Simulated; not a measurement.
# CrAu2: one candidate of a structure search, part 2 of 2

The task: take a trial cell of CrAu2 to zero force and stress.

DFT PBE, scalar-relativistic, plane waves, PAW.

### Step 4. Final relaxation

The end of the coarse run is made exact in the group found at a tolerance of 0.06 Å and reduced to its primitive cell.

Input file input.yaml:

```yaml
crystal:
  lattice:
    - [5.7572211282, 0.0, 0.0]
    - [0.0, 5.7572211282, 0.0]
    - [0.0, 0.0, 5.7572211282]
  atoms:
    - { symbol: Cr, position: [0.0, 0.0, 0.0], spin: 3.75 }
    - { symbol: Cr, position: [0.5, 0.5, 0.5], spin: 3.75 }
    - { symbol: Au, position: [0.25, 0.25, 0.25] }
    - { symbol: Au, position: [0.75, 0.75, 0.25] }
    - { symbol: Au, position: [0.25, 0.75, 0.75] }
    - { symbol: Au, position: [0.75, 0.25, 0.75] }
basis:
  ecutwfc: 420
kpoints:
  mp_grid: { grid: [8, 8, 8] }
hamiltonian:
  xc: pbe
scf:
  occupations: { method: gaussian, width: 0.1 }
output:
  forces: true
  stress: true
  eigenvalues: true
  populations: true
magnetization:
  spin_polarized: true
relax:
  adjacent_minimum: "off"
  f_tol: 0.01
  max_steps: 80
  cell: { stress_tol: 0.05 }
```

The run is started by

```
> dft run input.yaml --threads 1 --pin off --max-ram 2560MiB --backend cpu --events-out ev --progress --plain --runs-dir out
```

Standard output, cut to the lines that bear on the results:

```text
Warning: RAYON_NUM_THREADS=1 ignored (pool sized by the plan → 1); use --threads N
[...]
Pseudopotentials: kind: paw
Pseudopotential: Cr, paw, valence charge 14, recommended cutoff 420 eV (normal), Cr.paw
Pseudopotential: Au, paw, valence charge 19, recommended cutoff 420 eV (normal), Au.paw
Functional definition: PBE
[...]
Crystal: 6 atoms, lattice volume = 190.827 Å³
Basis set: ecut = 420 eV, 3743 PW (Γ), exchange–correlation on 80×80×80 points (8 copies of the dense FFT grid, shifted against one another)
Bands: 67, of which v1, the nominal top of the filled ones, is band 52 counted from 1 (51 counted from 0)
Symmetry: 48 space group operations
Space group: Pn-3m (ITA 224), of the structure as read, at distance tolerance 5.8e-5 Å
Magnetic group: BNS 224.110 (UNI 1612), of the structure as read, at distance tolerance 5.8e-5 Å
k-points: 35 of 512
[...]
Starting moments: Σ|m| = 7.5 μB on 2 of 6 sites
[...]
  cell:  # Å, volume = 192.1643 Å³
    - [5.770643591199307, 9.729958573206346e-35, 1.7654357823549661e-34]
    - [9.729958573206346e-35, 5.770643591199307, 1.6049416203226965e-35]
    - [1.7654357823549661e-34, 0.0, 5.770643591199307]
  atoms:
    - { symbol: Cr, position: [2.996779528574958e-35, -1.6958519812866042e-35, 2.0907764152848546e-36] }
    - { symbol: Cr, position: [0.5, 0.5, 0.5] }
    - { symbol: Au, position: [0.25, 0.25, 0.25] }
    - { symbol: Au, position: [0.7499999999999999, 0.7499999999999999, 0.25] }
    - { symbol: Au, position: [0.25, 0.7499999999999999, 0.7499999999999999] }
    - { symbol: Au, position: [0.7499999999999999, 0.25, 0.7499999999999999] }
--- Löwdin populations: 6 sites ---
  site symbol       q [e]    m [muB]
     0     Cr     13.6043     4.1131
     1     Cr     13.6043     4.1131
     2     Au     19.1274    -0.0888
     3     Au     19.1274    -0.0888
     4     Au     19.1274    -0.0888
     5     Au     19.1274    -0.0888
  spilling = 0.002708 (of n_electrons = 104.000000)
```

Wall time 2.9 min (1 thread of Arm Neoverse V2, shared host); peak memory 0.87 GiB.

The steps of the relaxation:

| step | energy from step 1 (eV/cell) | largest force component (eV/Å) | pressure (GPa) | volume (Å³) |
| --- | --- | --- | --- | --- |
| 1 | 0.0000 | 0.0000 | 0.26 | 190.83 |
| 2 | -0.0010 | 0.0000 | 0.05 | 192.16 |
| 3 | -0.0013 | 0.0000 | 0.05 | 192.16 |

Step 1 is the start. Step 3 repeats the geometry before it on a plane-wave basis chosen anew for that cell, so its energy need not be comparable with the rows above.

|  | before | after | change |
| --- | --- | --- | --- |
| a (Å) | 5.757 | 5.771 | +0.2 % |
| b (Å) | 5.757 | 5.771 | +0.2 % |
| c (Å) | 5.757 | 5.771 | +0.2 % |
| volume (Å³/atom) | 31.80 | 32.03 | +0.7 % |
| shortest distance (Å) | 2.493 | 2.499 | +0.2 % |
| space group (0.01 Å) | Pn-3m | Pn-3m | same |

The run keeps the 48 symmetry operations of the start, so it could not have lowered the symmetry.

Site by site:

| atom | moment in the atom's sphere (μB) | Löwdin electrons |
| --- | --- | --- |
| Cr1 | 3.42 | 13.60 |
| Cr2 | 3.42 | 13.60 |
| Au3 | 0.01 | 19.13 |
| Au4 | 0.01 | 19.13 |
| Au5 | 0.01 | 19.13 |
| Au6 | 0.01 | 19.13 |

The Löwdin counts miss 0.28 of the 104 electrons, which the atomic orbitals do not span, so they are no charges.

### Step 5. Changing settings: n_extra_bands 32

input.yaml, as its differences from that of step 4:

```diff
@@ -2,5 +2,5 @@
   lattice:
-    - [5.7572211282, 0.0, 0.0]
-    - [0.0, 5.7572211282, 0.0]
-    - [0.0, 0.0, 5.7572211282]
+    - [5.7706435912, 0.0, 0.0]
+    - [0.0, 5.7706435912, 0.0]
+    - [0.0, 0.0, 5.7706435912]
   atoms:
@@ -20,13 +20,8 @@
   occupations: { method: gaussian, width: 0.1 }
+  n_extra_bands: 32
 output:
   forces: true
+  eigenvalues: true
   stress: true
-  eigenvalues: true
-  populations: true
 magnetization:
   spin_polarized: true
-relax:
-  adjacent_minimum: "off"
-  f_tol: 0.01
-  max_steps: 80
-  cell: { stress_tol: 0.05 }
```

The run is started by

```
> dft run input.yaml --threads 1 --pin off --max-ram 2560MiB --backend cpu --events-out ev --progress --plain --runs-dir out
```

Standard output:

```text
Warning: RAYON_NUM_THREADS=1 ignored (pool sized by the plan → 1); use --threads N
scf.n_extra_bands = 32 over 52 filled bands (N_el = 104.0): the run solves 84 bands
[... 9 set-up lines as earlier in the session ...]
Crystal: 6 atoms, lattice volume = 192.164 Å³
Basis set: ecut = 420 eV, 3743 PW (Γ), exchange–correlation on 80×80×80 points (8 copies of the dense FFT grid, shifted against one another)
Bands: 84, of which v1, the nominal top of the filled ones, is band 52 counted from 1 (51 counted from 0)
[... 2 set-up lines as earlier in the session ...]
Magnetic group: BNS 224.110 (UNI 1612), of the structure as read, at distance tolerance 5.8e-5 Å
k-points: 35 of 512
[... 6 set-up lines as earlier in the session ...]
Starting moments: Σ|m| = 7.5 μB on 2 of 6 sites
[... 2 set-up lines as earlier in the session ...]
SCF iter   1: F=—  HF=-59348.475618 eV  |F-HF|=—  |Δ(HF+E_count)|=         —  Δρ=4.26e-2 (↑4.26e-2 ↓3.79e-2)  dr2=1.45e1  dr2_m=3.48e-1  M=7.943 μB ∫|m|=8.046 μB  β_m=0.30  ethr=3.10e-3  ⟨swp⟩=5.3  Hψ=22007  notcnv=0  defer=704
Mixer restart at iter 1: flushing history
preconditioner: auto → none  [metal: Δε(μ)=0.010 eV  Ē_g=9.802 eV  σ=0.100 eV  W_gap=0.05  n_scr=56 (ndim 8)  ℏωp=20.0 eV  f_vac=0.162  D(μ)=2.10/eV (n_scr^D=6)  sad-step TF]
SCF iter   2: F=—  HF=-59345.914222 eV  |F-HF|=—  |Δ(HF+E_count)|=    2.56e0  Δρ=2.08e-2 (↑2.08e-2 ↓2.03e-2)  dr2=3.03e0  dr2_m=1.83e-1  M=7.964 μB ∫|m|=8.106 μB  β_m=0.42  ethr=3.10e-3  ⟨swp⟩=2.0  Hψ=8750  notcnv=0  defer=1594
SCF iter   3: F=—  HF=-59345.319185 eV  |F-HF|=—  |Δ(HF+E_count)|=   5.95e-1  Δρ=1.07e-2 (↑1.07e-2 ↓6.11e-3)  dr2=1.00e-1  dr2_m=1.00e-1  M=8.007 μB ∫|m|=8.275 μB  β_m=0.51  ethr=2.91e-3  ⟨swp⟩=2.1  Hψ=8369  notcnv=0  defer=1595
SCF iter   4: F=—  HF=-59345.336699 eV  |F-HF|=—  |Δ(HF+E_count)|=   1.75e-2  Δρ=4.39e-3 (↑4.39e-3 ↓4.14e-3)  dr2=1.30e-1  dr2_m=1.83e-3  M=7.992 μB ∫|m|=8.192 μB  β_m=0.49  ethr=9.66e-5  ⟨swp⟩=2.0  Hψ=10743  notcnv=0  defer=1608
SCF iter   5: F=—  HF=-59345.374259 eV  |F-HF|=—  |Δ(HF+E_count)|=   3.76e-2  Δρ=1.57e-3 (↑1.57e-3 ↓1.50e-3)  dr2=2.33e-2  dr2_m=2.20e-4  M=7.994 μB ∫|m|=8.228 μB  β_m=0.74  ethr=9.66e-5  ⟨swp⟩=2.1  Hψ=7076  notcnv=0  defer=1600
SCF iter   6: F=—  HF=-59345.379040 eV  |F-HF|=—  |Δ(HF+E_count)|=   4.78e-3  Δρ=3.76e-4 (↑3.76e-4 ↓1.39e-4)  dr2=6.12e-4  dr2_m=5.76e-5  M=7.995 μB ∫|m|=8.249 μB  β_m=0.72  ethr=2.24e-5  ⟨swp⟩=1.9  Hψ=7277  notcnv=0  defer=1601
SCF iter   7: F=—  HF=-59345.378940 eV  |F-HF|=—  |Δ(HF+E_count)|=   9.99e-5  Δρ=6.22e-5 (↑6.22e-5 ↓4.90e-5)  dr2=3.25e-5  dr2_m=6.32e-7  M=7.995 μB ∫|m|=8.247 μB  β_m=0.83  ethr=5.89e-7  ⟨swp⟩=1.4  Hψ=5973  notcnv=0  defer=1600
SCF iter   8: F=—  HF=-59345.378932 eV  |F-HF|=—  |Δ(HF+E_count)|=   8.10e-6  Δρ=1.09e-5 (↑9.58e-6 ↓1.09e-5)  dr2=1.30e-6  dr2_m=2.26e-8  M=7.995 μB ∫|m|=8.247 μB  β_m=0.91  ethr=3.13e-8  ⟨swp⟩=2.4  Hψ=7339  notcnv=0  defer=1600
SCF iter   9: F=—  HF=-59345.378932 eV  |F-HF|=—  |Δ(HF+E_count)|=   1.73e-7  Δρ=6.25e-6 (↑6.25e-6 ↓1.56e-6)  dr2=1.14e-7  dr2_m=1.36e-8  M=7.995 μB ∫|m|=8.247 μB  β_m=0.90  ethr=1.25e-9  ⟨swp⟩=2.2  Hψ=7540  notcnv=0  defer=1600
SCF iter  10: F=—  HF=-59345.378932 eV  |F-HF|=—  |Δ(HF+E_count)|=   1.07e-8  Δρ=5.81e-7 (↑5.81e-7 ↓3.08e-7)  dr2=1.37e-9  dr2_m=1.21e-10  M=7.995 μB ∫|m|=8.247 μB  β_m=0.95  ethr=1.09e-10  ⟨swp⟩=1.6  Hψ=6479  notcnv=0  defer=1600
SCF iter  11: F=-59345.378932 eV  HF=-59345.378932 eV  |F-HF|=1.46e-11  |Δ(HF+E_count)|=  3.42e-10  Δρ=5.36e-8 (↑4.23e-8 ↓5.36e-8)  dr2=6.75e-12  dr2_m=9.31e-13  M=7.995 μB ∫|m|=8.247 μB  ethr=1.31e-12  ⟨swp⟩=12.9  Hψ=36944  notcnv=0
SCF 1 converged in 11 iterations: F = -59345.378932 eV  dr2 = 6.75e-12
SCF converged after 11 iterations
Magnetization: 7.9946 μB (55.9973 up, 48.0027 down)
Absolute magnetization: 8.2757 μB (∫|ρ↑−ρ↓|, with the PAW one-centre terms)
Spin contamination: 0.2294 ħ² per cell (⟨S²⟩ above its minimum at these occupations)
Per-site moments (μB) at R_I (Å): [(3.4191356348973425, 1.0307393138965442), (3.419135634897344, 1.0307393138965444), (0.01159110719321192, 1.0307393138965444), (0.011591107193211839, 1.0307393138965442), (0.011591107193211537, 1.0307393138965442), (0.011591107193211676, 1.0307393138965442)]
Free energy (F): -59345.378932 eV
Harris-Foulkes:  -59345.378932 eV  (|F-HF|=1.46e-11)
Internal energy: -59345.376043 eV  (E = F + TS)
E sigma→0 (E₀):  -59345.377487 eV
Entropy (-TS):   -0.002889 eV (-0.482 meV/atom)
Fermi energy:    6.658517 eV
--- Per-component energies (eV) ---
  E_band       = -2399.989599
  E_kinetic    = 3104.117847
  E_local      = -16219.074324  (includes V_loc(G=0)·N_el)
  E_nonlocal   = 464.999242
  E_hartree    = 6820.148079
  E_xc         = -1181.265115
  E_vxc        = -1442.197333  (∫ρ·V_xc dr)
  E_paw        = -41229.626696  (= ΣΔE_a)
  E_vpaw       = -1948.137618  (= ΣTr[D̂ρ^β])
  E_aug_tail   = 0.006557  (compensation charges beyond the density's cutoff)
  E_ewald      = -11104.681632
  E_smearing   = -0.002889  (= −TS)
  E_closure    = -0.000000  (closes the sum)
  Σ components = -59345.378932   (vs F -59345.378932, Δ=0.00e0)
--- Forces (eV/Å), atoms counted from 1 ---
  atom   1  Cr    -0.00000000    -0.00000000     0.00000000
  atom   2  Cr    -0.00000000    -0.00000000    -0.00000000
  atom   3  Au     0.00000000    -0.00000000    -0.00000000
  atom   4  Au     0.00000000    -0.00000000     0.00000000
  atom   5  Au     0.00000000    -0.00000000     0.00000000
  atom   6  Au     0.00000000     0.00000000     0.00000000
  max |Σ_I F_I| component: 2.31e-18 eV/Å
--- Stress (GPa, compression-positive) ---
        0.046560      -0.000000       0.000000
        0.000000       0.046560       0.000000
        0.000000       0.000000       0.046560
  P = ⅓ Tr σ = 0.0466 GPa (0.466 kbar)
--- Band table (eV; the first three rows and the last of 70) ---
  k-point 0 ↑: bands = ["-97.4658", "-97.4658", "-97.4658", "-97.4658", "-65.9407", "-65.9400", "-49.2446", "-49.2446", "-49.2446", "-49.2406", "-48.7487", "-48.7487", "-48.7477", "-48.7477", "-48.7477", "-48.7474", "-48.7474", "-48.7474", "-37.3270", "-37.3270", "-37.3270", "-37.3182", "-37.3182", "-37.3182", "1.2050", "2.4162", "2.4162", "2.4162", "2.9314", "2.9314", "3.2068", "3.2068", "3.2068", "3.5716", "4.1130", "4.1130", "4.1130", "4.2864", "4.2864", "4.3530", "4.3530", "4.3530", "4.7197", "4.7197", "4.7197", "5.1668", "5.1668", "5.4704", "5.4704", "5.4704", "5.9768", "6.0280", "6.0280", "6.0280", "6.6156", "6.6156", "7.7862", "7.7862", "7.7862", "9.8424", "9.8424", "10.5926", "10.5926", "10.5926", "13.1729", "13.1729", "13.1729", "15.1833", "15.1833", "15.1833", "15.9172", "17.0966", "17.0966", "17.1988", "17.1988", "17.1988", "18.5657", "19.0916", "19.8475", "19.8475", "19.8475", "21.3633", "21.3633", "21.3633"]
  k-point 1 ↑: bands = ["-97.4658", "-97.4658", "-97.4658", "-97.4658", "-65.9407", "-65.9400", "-49.2446", "-49.2446", "-49.2444", "-49.2408", "-48.7486", "-48.7486", "-48.7478", "-48.7477", "-48.7477", "-48.7475", "-48.7475", "-48.7475", "-37.3269", "-37.3269", "-37.3266", "-37.3185", "-37.3182", "-37.3182", "1.2573", "2.3882", "2.4185", "2.4185", "2.9484", "2.9585", "3.1934", "3.2244", "3.2244", "3.5875", "4.0193", "4.0835", "4.0835", "4.2799", "4.2984", "4.3150", "4.3609", "4.3609", "4.6751", "4.7083", "4.7083", "5.1613", "5.2995", "5.4961", "5.5110", "5.5110", "5.7442", "6.0193", "6.0193", "6.1090", "6.5784", "6.5835", "7.7437", "7.7437", "7.8473", "9.9217", "10.2094", "10.4161", "10.5837", "10.5837", "12.9153", "13.0766", "13.0766", "15.2389", "15.6110", "15.6110", "16.0277", "16.6539", "16.7601", "16.7601", "17.2183", "17.4511", "18.6463", "19.2393", "20.3544", "20.3544", "20.4151", "20.6578", "21.4673", "21.4673"]
  k-point 2 ↑: bands = ["-97.4658", "-97.4658", "-97.4658", "-97.4658", "-65.9406", "-65.9401", "-49.2446", "-49.2446", "-49.2440", "-49.2412", "-48.7485", "-48.7485", "-48.7479", "-48.7477", "-48.7477", "-48.7476", "-48.7475", "-48.7475", "-37.3268", "-37.3268", "-37.3257", "-37.3195", "-37.3183", "-37.3183", "1.4068", "2.2944", "2.4238", "2.4238", "2.9942", "3.0392", "3.1651", "3.2719", "3.2719", "3.6388", "3.8071", "4.0098", "4.0098", "4.2101", "4.2726", "4.3332", "4.3835", "4.3835", "4.6038", "4.6783", "4.6783", "4.9751", "5.5652", "5.5671", "5.6114", "5.6114", "5.6170", "5.9967", "5.9967", "6.0952", "6.4717", "6.4876", "7.6406", "7.6406", "8.0618", "9.9771", "10.1569", "10.5250", "10.5250", "11.1092", "12.3318", "13.0964", "13.0964", "15.4198", "15.5236", "15.7765", "15.7765", "16.5528", "16.7453", "16.7453", "17.6425", "18.0836", "18.3279", "19.0030", "20.8889", "21.2465", "21.3336", "21.3336", "21.7713", "21.7714"]
  k-point 34 ↓: bands = ["-97.4504", "-97.4504", "-97.4504", "-97.4504", "-62.2819", "-62.2809", "-49.2304", "-49.2304", "-49.2304", "-49.2268", "-48.7348", "-48.7348", "-48.7348", "-48.7337", "-48.7337", "-48.7336", "-48.7336", "-48.7336", "-33.7193", "-33.7193", "-33.7193", "-33.7102", "-33.7102", "-33.7102", "2.1708", "2.9894", "2.9894", "2.9894", "3.3884", "3.3884", "3.5020", "3.5020", "3.5020", "4.0495", "4.0495", "4.0495", "4.1492", "4.1492", "4.1492", "4.3996", "4.3996", "4.3996", "4.6910", "4.6910", "5.7201", "5.7201", "5.7201", "5.9231", "6.4862", "7.5634", "7.5634", "7.5634", "8.6492", "8.6492", "8.6622", "8.6622", "8.6622", "9.7297", "9.7297", "10.1217", "10.1217", "10.1217", "15.0982", "15.0982", "15.0982", "15.8327", "15.8327", "15.8327", "16.5459", "16.5459", "18.0970", "18.0970", "18.0971", "18.3888", "18.8134", "18.8134", "18.8134", "18.9260", "19.0532", "19.0532", "19.0532", "20.1048", "20.1048", "20.1048"]
```

It took 69 s on 1 thread of Arm Neoverse V2, shared host; peak memory 1 GiB.

| run | ending | energy change | pressure (GPa) | gap (eV) | abs. moment (μB) | force (eV/Å) | cycles | time |
| --- | --- | --- | --- | --- | --- | --- | --- | --- |
| step 4 | converged | 0 | 0.0 | 0.00 | 8.28 | 0.00 | - | 2.9 min |
| variant | converged | 0.0 meV/atom | 0.0 | 0.00 | 8.28 | 0.00 | 11 | 69 s |

With the changed band count the energy agrees within 0.5 meV/atom.

### Step 6. What came out

What follows sums up all 2 parts. Changes of volume or cell count from the first structure of part 1.

| quantity | value |
| --- | --- |
| symmetry at the end (tolerance 0.05 Å) | space group Pn-3m (No. 224) |
| conventional cell | a = 5.771 Å, b = 5.771 Å, c = 5.771 Å, α = 90.00°, β = 90.00°, γ = 90.00° |
| volume | 32.03 Å³/atom |
| energy over the elements | +1.24 eV/atom |
| gap on the mesh | none (metal) |
| total moment | 7.99 μB/cell |

In words: The space group Pn-3m (No. 224) is kept, and the volume per atom grows by 68.8 % from the first guess. With a positive formation energy it can't be a ground state. No finished test with a distortion of lower symmetry is shown, so the end may be a saddle point. Spin-orbit coupling is left out for Au. Other magnetic orders were not searched.
